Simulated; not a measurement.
# A two-dimensional sheet of Mo₂N of the M2X type: a line through an energy map

How does the energy of a two-dimensional sheet of Mo₂N of the M2X type (3 atoms in the cell) vary with lattice constant a of the sheet (both vectors scaled alike), at thickness: height of Mo1 above Mo2, all heights scaled alike = 2.821 Å?

Program: an electronic-structure code. Level of theory: DFT PBE+D3(BJ), scalar-relativistic, plane waves, PAW. These are calculated values, not measurements.

20 further runs of the same task are left out: 20 set aside as unsound or not needed. Runs told in other sessions of the task aren't counted.

## (1) The structure to begin with

It takes space group P-3m1 (No. 164, trigonal). Conventional cell: a = 2.624 Å, b = 2.624 Å, c = 30.000 Å, α = 90.00°, β = 90.00°, γ = 120.00°. Mo (site symmetry 3m) is surrounded by 3 N at 2.07 Å. N (site symmetry -3m) is surrounded by 6 Mo at 2.07 Å.

As a file:

```
CELL_PARAMETERS angstrom
2.62400 0.00000 0.00000
-1.31200 2.27245 0.00000
0.00000 0.00000 30.00000
ATOMIC_POSITIONS crystal
Mo 0.33333 0.66667 0.54702
Mo 0.66667 0.33333 0.45298
N 0.00000 0.00000 0.50000
```

This is the geometry of the first run shown, built on a cell relaxed beforehand with the same method.

## (2) What is varied

Atoms count from 1 in the order of the input.

The lattice constant and the thickness of a sheet are varied, nothing relaxed.

- lattice constant a of the sheet (both vectors scaled alike): 7 values from 2.550 to 2.993 Å
- thickness: height of Mo1 above Mo2, all heights scaled alike: 7 values from 2.528 to 3.114 Å

Nothing else is relaxed. Points are written as (first, second).

## (3) Grid point (2.624 Å, 2.821 Å)

The sheet is isolated along c: the input cuts the Coulomb interaction between periodic copies.

input.yaml

```yaml
crystal:
  lattice:
    - [2.624, 0.0, 0.0]
    - [-1.312, 2.2724506595, 0.0]
    - [0.0, 0.0, 30.0]
  atoms:
    - { symbol: Mo, position: [0.3333333333, 0.6666666667, 0.5470166667] }
    - { symbol: Mo, position: [0.6666666667, 0.3333333333, 0.4529833333] }
    - { symbol: "N", position: [0.0, 0.0, 0.5] }
  periodic: [true, true, false]
basis:
  ecutwfc: 420
kpoints:
  mp_grid: { grid: [18, 18, 1] }
hamiltonian:
  xc: pbe
  pseudopotentials: { kind: paw, paw: { folder: soft_1 } }
  dispersion: d3bj
scf:
  occupations: { method: gaussian, width: 0.1 }
output:
  forces: true
  stress: true
  eigenvalues: true
```

Command:

```bash
> dft run input.yaml --threads 2 --pin off --max-ram 6144MiB --backend cpu --events-out ev --progress --plain --runs-dir out
```

Standard output, shortened:

```text
Warning: RAYON_NUM_THREADS=2 ignored (pool sized by the plan → 2); use --threads N
[...]
Pseudopotentials: kind: paw
Pseudopotential: Mo, paw, valence charge 14, recommended cutoff 420 eV (normal), <dir>
Pseudopotential: N, paw, valence charge 5, recommended cutoff 420 eV (normal), <dir>
Functional definition: PBE
[...]
Crystal: 3 atoms, lattice volume = 178.887 Å³
Basis set: ecut = 420 eV, 3563 PW (Γ), exchange–correlation on 36×36×432 points (8 copies of the dense FFT grid, shifted against one another)
Bands: 21, of which v1, the nominal top of the filled ones, is band 17 counted from 1 (16 counted from 0)
Symmetry: 12 space group operations
Space group: P-3m1 (ITA 164), of the structure as read, at distance tolerance 5.6e-5 Å
k-points: 37 of 324
[...]
SCF iter   1: F=—  HF=-10297.767865 eV  |F-HF|=—  |Δ(HF+E_count)|=         —  Δρ=7.83e-2  dr2=1.48e1  ethr=3.10e-3  ⟨swp⟩=13.3  Hψ=7023  notcnv=0
[...]
SCF iter   9: F=-10294.360554 eV  HF=-10294.360554 eV  |F-HF|=7.09e-9  |Δ(HF+E_count)|=   2.06e-7  Δρ=2.41e-6  dr2=4.93e-8  ethr=3.03e-10  ⟨swp⟩=14.4  Hψ=6752  notcnv=0
[...]
SCF converged after 9 iterations
Free energy (F): -10294.360554 eV
[...]
E sigma→0 (E₀):  -10294.355207 eV
Entropy (-TS):   -0.010694 eV (-3.565 meV/atom)
Fermi energy:    -5.169784 eV
[...]
--- Forces (eV/Å), atoms counted from 1 ---
  atom   1  Mo     0.00000000     0.00000000     1.97403145
  atom   2  Mo    -0.00000000    -0.00000000    -1.97403145
  atom   3  N      0.00000000     0.00000000     0.00000000
[...]
--- 2D stress c σ (N/m, compression-positive) ---
       28.337505       0.000000       0.000000
        0.000000      28.337505       0.000000
        0.000000       0.000000       0.000000
  P = ½ c Tr σ = 28.3375 N/m
--- Band table (eV; the first three rows and the last of 37) ---
  k-point 0: bands = ["-66.6973", "-66.6625", "-41.2292", "-40.7889", "-39.6784", "-39.6784", "-39.6700", "-39.6700", "-22.7092", "-13.4509", "-9.9900", "-9.7198", "-9.7198", "-6.6381", "-6.5132", "-6.5132", "-6.2745", "-5.9023", "-4.6363", "-4.6363", "-3.4791"]
[...]
```

Wall time 4.7 s (2 threads of Arm Neoverse V2, shared host); peak memory 0.45 GiB.

This gives work function 5.17 eV.

## (4) Point (2.698 Å, 2.821 Å)

Edit input.yaml of step 3 so:

```diff
@@ -2,4 +2,4 @@
   lattice:
-    - [2.624, 0.0, 0.0]
-    - [-1.312, 2.2724506595, 0.0]
+    - [2.698, 0.0, 0.0]
+    - [-1.349, 2.3365365394, 0.0]
     - [0.0, 0.0, 30.0]
@@ -24 +24,5 @@
   eigenvalues: true
+  write_density: true
+  write_potential: true
+  elf: true
+  volumetric_format: npy
```

Command:

```bash
> dft run input.yaml --threads 2 --pin off --max-ram 6144MiB --backend cpu --events-out ev --progress --plain --runs-dir out
```

Standard output:

```text
[... 34 lines left out ...]
SCF 1 converged in 9 iterations: F = -10294.786122 eV  dr2 = 4.74e-8
WARN: The input density's exchange-correlation potential varies sharply where the density is thin. Do not read a vacuum level from v_tot or v_xc, or from such a field of the output density. On a cell that repeats whose density bears no net charge and no dipole along the vacuum's axis use v_es (v_loc + v_h of the components); under efield.dipole_correction with no amplitude use v_es + v_field, which holds any external_charges[].barrier, or the levels of the report's work_function block, which leave it out; under a non-zero efield.amplitude the vacuum is tilted and has no level; on a cell that repeats and bears such a dipole with no correction it is tilted too, and efield.dipole_correction with no amplitude gives each side of its ramp a level where efield: is served; in a cell that repeats whose density bears a net charge (total_charge, or a fill off its count) it is curved and has none; of a slab under crystal.periodic whose density bears no net charge use v_es, which has a level on each side, short of where the two are joined; of another it falls or rises all the way out and has none; of a slab beside external_charges read slab_vacuum_level instead, which it has where they leave it neutral. The grid or the basis barely resolves most such structure, and the values can differ between equally converged runs; as a rule a tighter scf.convergence.dr2_threshold does not remove it. Where the density itself ripples (under the LDA too) a higher basis.ecutwfc lessens it. The files hold the spikes' plane waves up to the density's cutoff. Files: v_tot and the like, and their columns of v_z.tsv (output.write_potential); v_xc and the like, and their columns of v_comp_z.tsv (output.write_potential_components); where files of the output density stand in their place, no point of their own thin density is over the threshold below, and this is of outcome.potential() and, of a run that writes arrays (npy), the arrays of these names. Measured: with its Gaussian average of σ = 0.25 Å subtracted twice, the exchange-correlation potential is over 0.1 eV at 256 of the grid points where the equally averaged density (valence and model cores) is under 1e-3 e/Å³, and 0.158 eV at the most among them, at an averaged density of 8.1e-7 e/Å³. See output.write_potential in the manual, Limitations
SCF converged after 9 iterations
Free energy (F): -10294.786122 eV
Harris-Foulkes:  -10294.786122 eV  (|F-HF|=5.89e-8)
Internal energy: -10294.772367 eV  (E = F + TS)
E sigma→0 (E₀):  -10294.779244 eV
Entropy (-TS):   -0.013755 eV (-4.585 meV/atom)
Fermi energy:    -5.138541 eV
--- Per-component energies (eV) ---
  E_band       = -930.885926
  E_kinetic    = 979.960765
  E_local      = -94103.300939  (includes V_loc(G=0)·N_el)
  E_nonlocal   = 333.869661
  E_hartree    = 46357.224418
  E_xc         = -412.065395
  E_vxc        = -515.060836  (∫ρ·V_xc dr)
  E_paw        = -6552.573588  (= ΣΔE_a)
  E_vpaw       = -340.766846  (= ΣTr[D̂ρ^β])
  E_aug_tail   = 0.001025  (compensation charges beyond the density's cutoff)
  E_ewald      = 43103.195205
  E_disp       = -1.083520  (pairwise vdW)
  E_smearing   = -0.013755  (= −TS)
  E_closure    = -0.000000  (closes the sum)
  Σ components = -10294.786122   (vs F -10294.786122, Δ=0.00e0)
--- Forces (eV/Å), atoms counted from 1 ---
  atom   1  Mo     0.00000000     0.00000000     0.92319040
  atom   2  Mo    -0.00000000    -0.00000000    -0.92319040
  atom   3  N     -0.00000000     0.00000000     0.00000000
  max |Σ_I F_I| component: 2.31e-18 eV/Å
--- 2D stress c σ (N/m, compression-positive) ---
       12.442186       0.000000       0.000000
        0.000000      12.442186       0.000000
        0.000000       0.000000       0.000000
  P = ½ c Tr σ = 12.4422 N/m
--- Band table (eV; the first three rows and the last of 37) ---
  k-point 0: bands = ["-66.6702", "-66.6398", "-41.1518", "-40.7726", "-39.8642", "-39.8642", "-39.8552", "-39.8552", "-22.4063", "-13.2116", "-9.7017", "-9.7017", "-9.6347", "-6.3943", "-6.3943", "-6.3172", "-6.1838", "-5.7732", "-4.6515", "-4.6515", "-3.7779"]
  k-point 1: bands = ["-66.6622", "-66.6322", "-41.1408", "-40.7663", "-39.9164", "-39.9051", "-39.8770", "-39.8648", "-22.3714", "-13.1197", "-9.8886", "-9.6948", "-9.5209", "-6.7790", "-6.2773", "-6.1774", "-6.1342", "-5.8318", "-4.7573", "-4.7039", "-3.7008"]
  k-point 2: bands = ["-66.6391", "-66.6102", "-41.1091", "-40.7480", "-40.0644", "-40.0475", "-39.9123", "-39.8940", "-22.2726", "-12.8761", "-10.3743", "-9.6899", "-9.2121", "-7.2908", "-6.3697", "-6.1049", "-5.9313", "-5.7552", "-4.8385", "-4.7482", "-3.5714"]
  k-point 36: bands = ["-66.3562", "-66.3562", "-41.0583", "-40.9615", "-40.9534", "-40.9534", "-40.5960", "-40.5960", "-21.1465", "-12.7463", "-12.7463", "-12.0405", "-6.8200", "-6.7043", "-6.7043", "-6.5443", "-4.4742", "-4.4742", "-2.8692", "-2.8692", "-2.2465"]
```

It took 6.6 s on 2 threads of Arm Neoverse V2, shared host; peak memory 0.47 GiB.

This gives work function 5.14 eV.

Plane-averaged electrostatic potential energy of an electron across the slab, counted from the Fermi level:

z (Å), V (eV) and a bar:
```
     7.78       5.14 ##############################
     8.06       5.14 ##############################
     8.33       5.14 ##############################
     8.61       5.14 ##############################
     8.89       5.14 ##############################
     9.17       5.14 ##############################
     9.44       5.14 ##############################
     9.72       5.13 ##############################
    10.00       5.13 ##############################
    10.56       5.09 ##############################
    10.83       5.04 ##############################
    11.11       4.95 ##############################
    11.39       4.76 ##############################
    11.67       4.40 #############################
    11.94       3.69 #############################
    12.22       2.35 ###########################
    12.50      -0.21 #########################
    12.78      -5.86 ###################
    13.06     -14.94 ###########
    13.33     -22.93 ###
    13.61     -25.94 
    13.89     -22.60 ###
    14.17     -15.01 ###########
    14.44      -9.34 ################
    14.72      -9.81 ################
    15.28      -9.81 ################
    15.56      -9.34 ################
    15.83     -15.01 ###########
    16.11     -22.60 ###
    16.39     -25.94 
    16.67     -22.93 ###
    16.94     -14.94 ###########
    17.22      -5.86 ###################
    17.50      -0.21 #########################
    17.78       2.35 ###########################
    18.06       3.69 #############################
    18.33       4.40 #############################
    18.61       4.76 ##############################
    18.89       4.95 ##############################
    19.17       5.04 ##############################
    19.44       5.09 ##############################
    20.00       5.13 ##############################
    20.28       5.13 ##############################
    20.56       5.14 ##############################
    20.83       5.14 ##############################
    21.11       5.14 ##############################
    21.39       5.14 ##############################
    21.67       5.14 ##############################
    21.94       5.14 ##############################
    22.22       5.14 ##############################
```

Density in a lattice plane of the grid's cell (edges 2.70 and 30.00 Å, at 0.000 of the third edge), which holds N.

Ten even steps from '0' (0.00 e/Å³) to '9' (3.33 e/Å³):
```
000000
000000
000000
000000
000000
000000
000000
000000
013531
971017
013531
000000
000000
000000
000000
000000
000000
000000
000000
000000
```
Columns run along the first of these edges and rows up along the second, over one cell in 6 and 20 even steps from the bottom left corner. Atoms in the plane (fractional): N at (0.00, 0.50).

ELF in the same plane.

Ten even steps from ' ' (0.00) to '@' (0.64):
```
            
            
            
            
            
            
            
%%**--::--**
++--**%%**--
  @@%%::%%@@
++--**%%**--
%%**--::--**
            
            
            
            
            
            
            
            
```
Columns run along the first of these edges and rows up along the second, over one cell in 6 and 20 even steps from the bottom left corner. Atoms in the plane (fractional): N at (0.00, 0.50).

Both are smooth fields of the valence electrons: close to the nuclei they are not physical.

Outside the cores ELF peaks at 0.80 in the shell around N, 0.6 Å from N; 0.64 outside the outer layer, 1.8 Å from Mo.

## (5) Point (2.772 Å, 2.821 Å)

Edit input.yaml of step 4 so:

```diff
@@ -2,4 +2,4 @@
   lattice:
-    - [2.698, 0.0, 0.0]
-    - [-1.349, 2.3365365394, 0.0]
+    - [2.772, 0.0, 0.0]
+    - [-1.386, 2.4006224193, 0.0]
     - [0.0, 0.0, 30.0]
```

Command:

```bash
> dft run input.yaml --threads 2 --pin off --max-ram 6144MiB --backend cpu --events-out ev --progress --plain --runs-dir out
```

Standard output, shortened:

```text
[...]
WARN: The output density's exchange-correlation potential varies sharply where the density is thin. Do not read a vacuum level from v_tot or v_xc, or from such a field of the output density. On a cell that repeats whose density bears no net charge and no dipole along the vacuum's axis use [...]
SCF converged after 9 iterations
Free energy (F): -10294.915744 eV
[...]
E sigma→0 (E₀):  -10294.908755 eV
Entropy (-TS):   -0.013977 eV (-4.659 meV/atom)
Fermi energy:    -5.085326 eV
[...]
--- Forces (eV/Å), atoms counted from 1 ---
  atom   1  Mo     0.00000000     0.00000000    -0.00523555
  atom   2  Mo    -0.00000000    -0.00000000     0.00523555
  atom   3  N      0.00000000    -0.00000000     0.00000000
[...]
--- 2D stress c σ (N/m, compression-positive) ---
       -0.054619       0.000000       0.000000
        0.000000      -0.054619       0.000000
        0.000000       0.000000       0.000000
  P = ½ c Tr σ = -0.0546 N/m
--- Band table (eV; the first three rows and the last of 37) ---
  k-point 0: bands = ["-66.6571", "-66.6305", "-41.0878", "-40.7611", "-40.0144", "-40.0144", "-40.0047", "-40.0047", "-22.0969", "-12.9423", "-9.6578", "-9.6578", "-9.2824", "-6.2867", "-6.2867", "-6.1064", "-6.0721", "-5.6170", "-4.6615", "-4.6615", "-4.0266"]
[...]
```

It took 7.2 s on 2 threads of Arm Neoverse V2, shared host; peak memory 0.48 GiB.

This gives work function 5.09 eV.

Plane-averaged electrostatic potential energy of an electron across the slab, counted from the Fermi level:

z (Å), V (eV) and a bar:
```
     7.78       5.09 ##############################
     8.06       5.09 ##############################
     8.33       5.09 ##############################
     8.61       5.09 ##############################
     8.89       5.08 ##############################
     9.17       5.08 ##############################
     9.44       5.08 ##############################
     9.72       5.08 ##############################
    10.00       5.07 ##############################
    10.56       5.04 ##############################
    10.83       4.99 ##############################
    11.11       4.90 ##############################
    11.39       4.72 ##############################
    11.67       4.37 #############################
    11.94       3.69 #############################
    12.22       2.41 ###########################
    12.50      -0.04 #########################
    12.78      -5.41 ###################
    13.06     -14.04 ###########
    13.33     -21.66 ###
    13.61     -24.53 
    13.89     -21.33 ###
    14.17     -14.09 ###########
    14.44      -8.72 ################
    14.72      -9.16 ################
    15.28      -9.16 ################
    15.56      -8.72 ################
    15.83     -14.09 ###########
    16.11     -21.33 ###
    16.39     -24.53 
    16.67     -21.66 ###
    16.94     -14.04 ###########
    17.22      -5.41 ###################
    17.50      -0.04 #########################
    17.78       2.41 ###########################
    18.06       3.69 #############################
    18.33       4.37 #############################
    18.61       4.72 ##############################
    18.89       4.90 ##############################
    19.17       4.99 ##############################
    19.44       5.04 ##############################
    20.00       5.07 ##############################
    20.28       5.08 ##############################
    20.56       5.08 ##############################
    20.83       5.08 ##############################
    21.11       5.08 ##############################
    21.39       5.09 ##############################
    21.67       5.09 ##############################
    21.94       5.09 ##############################
    22.22       5.09 ##############################
```

Density in a lattice plane of the grid's cell (edges 2.77 and 30.00 Å, at 0.000 of the third edge), which holds N.

Ten even steps from ' ' (0.00 e/Å³) to '@' (3.30 e/Å³):
```
            
            
            
            
            
            
            
            
  ..::==::..
@@##..  ..##
  ..::==::..
            
            
            
            
            
            
            
            
            
```
Columns run along the first of these edges and rows up along the second, over one cell in 6 and 20 even steps from the bottom left corner. Atoms in the plane (fractional): N at (0.00, 0.50).

ELF in the same plane.

Ten even steps from '0' (0.00) to '9' (0.66):
```
000000
000000
000000
000000
000000
000000
000000
863236
435753
098289
435753
863236
000000
000000
000000
000000
000000
000000
000000
000000
```
Columns run along the first of these edges and rows up along the second, over one cell in 6 and 20 even steps from the bottom left corner. Atoms in the plane (fractional): N at (0.00, 0.50).

Both are smooth fields of the valence electrons: close to the nuclei they are not physical.

Maxima of ELF outside the ion cores: 0.80 in the shell around N, 0.7 Å from N; 0.65 outside the outer layer, 1.9 Å from Mo; 0.60 between the atoms, 1.6 Å from Mo.

## (6) Point (2.846 Å, 2.821 Å)

Edit input.yaml of step 5 so:

```diff
@@ -2,4 +2,4 @@
   lattice:
-    - [2.772, 0.0, 0.0]
-    - [-1.386, 2.4006224193, 0.0]
+    - [2.846, 0.0, 0.0]
+    - [-1.423, 2.4647082992, 0.0]
     - [0.0, 0.0, 30.0]
@@ -24,5 +24 @@
   eigenvalues: true
-  write_density: true
-  write_potential: true
-  elf: true
-  volumetric_format: npy
```

Command:

```bash
> dft run input.yaml --threads 2 --pin off --max-ram 6144MiB --backend cpu --events-out ev --progress --plain --runs-dir out
```

Standard output, shortened:

```text
Warning: RAYON_NUM_THREADS=2 ignored (pool sized by the plan → 2); use --threads N
[...]
[... 4 set-up lines as earlier in the session ...]
[...]
Crystal: 3 atoms, lattice volume = 210.437 Å³
Basis set: ecut = 420 eV, 4145 PW (Γ), exchange–correlation on 40×40×432 points (8 copies of the dense FFT grid, shifted against one another)
Bands: 21, of which v1, the nominal top of the filled ones, is band 17 counted from 1 (16 counted from 0)
[... 1 set-up line as earlier in the session ...]
Space group: P-3m1 (ITA 164), of the structure as read, at distance tolerance 5.9e-5 Å
k-points: 37 of 324
[...]
SCF iter   1: F=—  HF=-10298.552382 eV  |F-HF|=—  |Δ(HF+E_count)|=         —  Δρ=7.44e-2  dr2=1.62e1  ethr=3.10e-3  ⟨swp⟩=11.9  Hψ=6251  notcnv=0
[...]
SCF iter  10: F=-10294.803677 eV  HF=-10294.803677 eV  |F-HF|=2.80e-8  |Δ(HF+E_count)|=   4.51e-8  Δρ=1.21e-6  dr2=8.32e-9  ethr=3.03e-10  ⟨swp⟩=6.3  Hψ=3115  notcnv=0
[...]
SCF converged after 10 iterations
Free energy (F): -10294.803677 eV
[...]
E sigma→0 (E₀):  -10294.795395 eV
Entropy (-TS):   -0.016565 eV (-5.522 meV/atom)
Fermi energy:    -5.031530 eV
[...]
--- Forces (eV/Å), atoms counted from 1 ---
  atom   1  Mo    -0.00000000    -0.00000000    -0.83792693
  atom   2  Mo     0.00000000     0.00000000     0.83792693
  atom   3  N     -0.00000000    -0.00000000     0.00000000
[...]
--- 2D stress c σ (N/m, compression-positive) ---
       -9.374283       0.000000       0.000000
        0.000000      -9.374283       0.000000
        0.000000       0.000000       0.000000
  P = ½ c Tr σ = -9.3743 N/m
--- Band table (eV; the first three rows and the last of 37) ---
  k-point 0: bands = ["-66.6380", "-66.6148", "-41.0224", "-40.7404", "-40.1193", "-40.1193", "-40.1091", "-40.1091", "-21.7709", "-12.6340", "-9.5776", "-9.5776", "-8.9221", "-6.1707", "-6.1707", "-6.0227", "-5.8796", "-5.4169", "-4.6518", "-4.6518", "-4.2193"]
[...]
```

It took 5.8 s on 2 threads of Arm Neoverse V2, shared host; peak memory 0.49 GiB.

From the log: work function 5.03 eV.

(Part 1 of 2 ends here.)
